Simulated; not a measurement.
# ZrGa: the cost of one run

Program: an electronic-structure code. Level of theory: DFT r2SCAN, scalar-relativistic, plane waves, PAW. These are calculated values, not measurements.

### Step 1. The system as given

Symmetry: P-6m2, No. 187, hexagonal system. Conventional cell: a = 3.510 Å, b = 3.510 Å, c = 3.423 Å, α = 90.00°, β = 90.00°, γ = 120.00°. Zr (site symmetry -6m2) has 6 Ga at 2.65 Å as nearest neighbours. Ga (site symmetry -6m2) is surrounded by 6 Zr at 2.65 Å.

Coordinates:

```cif
data_structure
_symmetry_space_group_name_H-M 'P 1'
_symmetry_Int_Tables_number 1
_cell_length_a 3.5099
_cell_length_b 3.5099
_cell_length_c 3.4234
_cell_angle_alpha 90.000
_cell_angle_beta 90.000
_cell_angle_gamma 120.000
_cell_volume 36.52
loop_
_atom_site_label
_atom_site_type_symbol
_atom_site_fract_x
_atom_site_fract_y
_atom_site_fract_z
_atom_site_occupancy
Zr1 Zr 0.00000 0.00000 0.00000 1
Ga1 Ga 0.66667 0.33333 0.50000 1
```

(A quick probe on a coarse mesh, which set the mesh and smearing, is not shown.)

### Step 3. Rough relaxation on the coarse mesh

input.yaml

```yaml
crystal:
  lattice:
    - [3.5098896121, 0.0, 0.0]
    - [-1.754944806, 3.0396535686, 0.0]
    - [0.0, 0.0, 3.4233659013]
  atoms:
    - { symbol: Zr, position: [0.0, 0.0, 0.0] }
    - { symbol: Ga, position: [0.6666666667, 0.3333333333, 0.5] }
basis:
  ecutwfc: 500
kpoints:
  mp_grid: { grid: [6, 6, 6] }
hamiltonian:
  xc: r2scan
scf:
  occupations: { method: gaussian, width: 0.1 }
  lower_state_search: "off"
output:
  forces: true
  stress: true
  eigenvalues: true
relax:
  adjacent_minimum: "off"
  f_tol: 0.04
  max_steps: 70
  cell: { stress_tol: 0.4 }
```

The run is started by

```console
$ dft run input.yaml --threads 1 --pin off --max-ram 2560MiB --backend cpu --events-out ev --progress --plain --runs-dir out
```

What time and memory should one allow on 1 thread of Intel Xeon Platinum 8259CL at 2.50GHz (Skylake/Cascade Lake), shared host?

About 92 s, with a peak of 0.5 GiB.
